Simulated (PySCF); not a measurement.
**triplet BCl2F: levels of theory compared**

Aim: a comparison of 6 runs (UHF/STO-3G, UB2PLYP/6-311+G**, UBHLYP/6-311+G**, UCAM-B3LYP/6-311+G**, UM06-2X/6-311+G**, UM06-L/6-311+G**) of triplet BCl2F. Input form: a Python script.

The results are computed with PySCF 2.14.0.

2 further runs of the same task are left out: 2 set aside as unsound or not needed.

## Step 1: The structure to begin with

BCl2F has 4 atoms, charge 0, and is taken as a triplet. As SMILES of the parent species, `FB(Cl)Cl`. The coordinates come from a PBE0-D4/def2-TZVP relaxation. That shape belongs to the parent species and isn't relaxed for this state.

Bond lengths: F1–B2 1.310 Å, B2–Cl3 1.739 Å, B2–Cl4 1.739 Å. Angles: F1–B2–Cl3 119.3°, F1–B2–Cl4 119.3°, Cl3–B2–Cl4 121.5°.

## Step 2: The energy at UHF/STO-3G (run 1)

geometry.xyz reads:

```xyz
4
BCl2F
F      0.114370    -1.165320    -0.781190
B      0.007910    -0.080610    -0.054040
Cl    -1.549540     0.373780     0.571420
Cl     1.427260     0.872140     0.263810
```

input.py reads:

```python
from pyscf import gto, scf

mol = gto.M(
    atom='geometry.xyz',
    max_memory=1860,
    charge=0,
    spin=2,
    verbose=3,
    basis='sto-3g',
)

calc0 = scf.UHF(mol)
calc0.conv_tol = 1e-10
calc0.kernel()
if not calc0.converged:
    calc0 = calc0.newton().run(calc0.mo_coeff, calc0.mo_occ)

e_final = calc0.e_tot
print('E(%s) = %.9f' % ('HF', e_final))
```

Run with:

```
OMP_NUM_THREADS=1 python input.py
```

The program printed:

```text
WARN: HOMO 0.158163020907361 >= LUMO -0.483102542902749

WARN: HOMO -0.127503900427999 >= LUMO -0.147402281198368

converged SCF energy = -1031.40797966697  <S^2> = 2.0120983  2S+1 = 3.0080547
E(HF) = -1031.407979667
```

Run time: 0.71 s. Hardware: 1 thread of Arm Neoverse V1, shared host; peak memory 0.099 GiB.

## Step 3: The energy at UB2PLYP/6-311+G(d,p) (run 2)

input.py reads:

```python
from pyscf import gto, dft, mp

mol = gto.Mole()
mol.atom = '''
F    0.114370  -1.165320  -0.781190
B    0.007910  -0.080610  -0.054040
Cl  -1.549540   0.373780   0.571420
Cl   1.427260   0.872140   0.263810
'''
mol.basis = '6-311+g**'
mol.verbose = 3
mol.charge = 0
mol.spin = 2
mol.max_memory = 1860
mol.build()

mf = dft.UKS(mol, xc='0.53*HF + 0.47*B88, 0.73*LYP')
mf.grids.level = 5
mf.conv_tol = 1e-10
mf.kernel()
if not mf.converged:
    mf = mf.newton().run(mf.mo_coeff, mf.mo_occ)

pt = mp.MP2(mf, frozen=12).run()
etot = mf.e_tot + 0.27 * pt.e_corr
print('PT2 part  %.8f' % (0.27 * pt.e_corr))
print('E = %.10f Eh' % etot)
```

Run with:

```
OMP_NUM_THREADS=1 python input.py
```

The program printed:

```text
WARN: HOMO -0.00171891045353134 >= LUMO -0.385870984592113

WARN: HOMO -0.14615942939659 >= LUMO -0.28609355168382

WARN: HOMO -0.143509493061472 >= LUMO -0.262467077647813

WARN: HOMO -0.140119664594238 >= LUMO -0.247697692421397

WARN: HOMO -0.145948863002531 >= LUMO -0.24878587657561

WARN: HOMO -0.145607608935137 >= LUMO -0.24846557937073

WARN: HOMO -0.146015664519652 >= LUMO -0.248134626443573

WARN: HOMO -0.146035496592987 >= LUMO -0.248154132641218

WARN: HOMO -0.146049168929054 >= LUMO -0.248157092001335

WARN: HOMO -0.146048620014682 >= LUMO -0.248163130709514

WARN: HOMO -0.146046154672078 >= LUMO -0.248157007519893

WARN: HOMO -0.146045411640316 >= LUMO -0.248155004960338

WARN: HOMO -0.146045122937167 >= LUMO -0.248154800775822

WARN: HOMO -0.146045145896991 >= LUMO -0.248154683920603

WARN: HOMO -0.146045001874455 >= LUMO -0.248154751817452

converged SCF energy = -1044.47180344741  <S^2> = 2.0152697  2S+1 = 3.0101626
E(UMP2) = -1045.16655319794  E_corr = -0.694749750531199
E(SCS-UMP2) = -1045.13639464741  E_corr = -0.664591200005048
PT2 part  -0.18758243
E = -1044.6593858801 Eh
```

Wall time 38 s (1 thread of Arm Neoverse V1, shared host); peak memory 0.55 GiB.

Runs 3 to 4 aren't shown in full; the table further down has their settings and results.

## Step 4: The energy at UM06-2X/6-311+G(d,p) (run 5)

calc.py reads:

```python
from pyscf import gto, dft

mol = gto.M(
    atom=[
    ('F', (0.114370, -1.165320, -0.781190)),
    ('B', (0.007910, -0.080610, -0.054040)),
    ('Cl', (-1.549540, 0.373780, 0.571420)),
    ('Cl', (1.427260, 0.872140, 0.263810)),
],
    basis='6-311+g**',
    max_memory=1860,
    spin=2,
    verbose=3,
)

myscf = dft.UKS(mol)
myscf.xc = 'm06-2x'
myscf.conv_tol = 1e-10
myscf.grids.level = 5
myscf.kernel()
if not myscf.converged:
    myscf = myscf.newton().run(myscf.mo_coeff, myscf.mo_occ)

etot = myscf.e_tot
print(f'total energy: {etot:.8f} hartree')
```

Run with:

```
OMP_NUM_THREADS=1 python calc.py
```

The program printed:

```text
WARN: HOMO -0.0200866125002344 >= LUMO -0.392083485335382

WARN: HOMO -0.144625563716517 >= LUMO -0.30167180470086

WARN: HOMO -0.142997711836671 >= LUMO -0.281131100857451

WARN: HOMO -0.139526700100973 >= LUMO -0.269682017322779

WARN: HOMO -0.144103242851941 >= LUMO -0.271065493376639

WARN: HOMO -0.143547369338307 >= LUMO -0.270799283012821

WARN: HOMO -0.143882253527622 >= LUMO -0.270564240803893

WARN: HOMO -0.143919203260822 >= LUMO -0.270624261173097

WARN: HOMO -0.143924310838003 >= LUMO -0.270617824495901

WARN: HOMO -0.143918937835409 >= LUMO -0.270619746043323

WARN: HOMO -0.14391867137067 >= LUMO -0.270619037916575

WARN: HOMO -0.143918289005398 >= LUMO -0.270618304886725

WARN: HOMO -0.143917805526499 >= LUMO -0.270618600892163

WARN: HOMO -0.143916967397004 >= LUMO -0.270617861713731

WARN: HOMO -0.143917565378359 >= LUMO -0.27061833404602

converged SCF energy = -1044.97032606214  <S^2> = 2.0095755  2S+1 = 3.0063769
total energy: -1044.97032606 hartree
```

Run time: 81 s. Hardware: 1 thread of Arm Neoverse V1, shared host; peak memory 0.6 GiB.

## Step 5: The energy at UM06-L/6-311+G(d,p) (run 6)

input.py reads:

```python
from pyscf import gto, dft

mol = gto.M(
    atom='F 0.114370 -1.165320 -0.781190; B 0.007910 -0.080610 -0.054040; Cl -1.549540 0.373780 0.571420; Cl 1.427260 0.872140 0.263810',
    basis='6-311+g**',
    verbose=4,
    spin=2,
    max_memory=1860,
)

ks = dft.UKS(mol, xc='m06-l')
ks.conv_tol = 1e-10
ks.grids.level = 5
ks.kernel()
if not ks.converged:
    ks = ks.newton().run(ks.mo_coeff, ks.mo_occ)

energy = ks.e_tot
print(f'total energy: {energy:.8f} hartree')
```

Run with:

```
OMP_NUM_THREADS=1 python input.py
```

The program printed:

```text
PySCF version 2.14.0

[... 53 lines left out ...]
[... the frontier-level lines of each cycle are left out ...]
[... 11 lines left out ...]
[... 11 lines left out ...]
[... 11 lines left out ...]
[... 11 lines left out ...]
[... 11 lines left out ...]
[... 1 line left out ...]
cycle= 11 E= -1045.02079058168  delta_E= -2.7e-09  |g|= 1.51e-05  |ddm|= 0.000158


cycle= 12 E= -1045.0207905818  delta_E= -1.21e-10  |g|= 7.23e-06  |ddm|= 2.76e-05


cycle= 13 E= -1045.02079058182  delta_E= -2.32e-11  |g|= 7.58e-07  |ddm|= 9.44e-06


Extra cycle  E= -1045.02079058182  delta_E=    0  |g|= 1.54e-06  |ddm|= 4.21e-06
converged SCF energy = -1045.02079058182  <S^2> = 2.0066527  2S+1 = 3.0044318
total energy: -1045.02079058 hartree
```

It took 74 s on 1 thread of Arm Neoverse V1, shared host; peak memory 0.6 GiB.

## Step 6: Overview of the runs

```
run                 level  frozen core orbitals  integration grid   energy (Eh)  dipole moment (D)  HOMO energy (eV)   ⟨S²⟩  wall time
  1            UHF/STO-3G                     –                 –  -1031.407980               1.45             -3.65  2.012     0.71 s
  2     UB2PLYP/6-311+G**                    12                 5  -1044.659386               1.97             -3.97  2.015       38 s
  3      UBHLYP/6-311+G**                     –                 5  -1044.991313               1.97             -3.99  2.013       37 s
  4  UCAM-B3LYP/6-311+G**                     –                 5  -1045.035431               1.87             -4.29  2.009       50 s
  5     UM06-2X/6-311+G**                     –                 5  -1044.970326               1.92             -3.92  2.010       81 s
  6      UM06-L/6-311+G**                     –                 5  -1045.020791               1.61             -1.80  2.007       74 s
```

## Step 7: What came out

| quantity | value |
| --- | --- |
| run 6: total energy | -1045.02079 Eh |
| run 6: dipole moment | 1.61 D |
| run 6: HOMO energy (highest over α and β) | -1.80 eV |
| run 6: ⟨S²⟩ | 2.007 |

The dipole moment (its size) runs from 1.45 D (UHF/STO-3G) to 1.97 D (UBHLYP/6-311+G**). The two ends differ in method and basis. Totals of different functionals can't be ranked against each other. In run 1 the basis is minimal, so the values are rough. All runs together took 4.7 min, the longest 81 s.
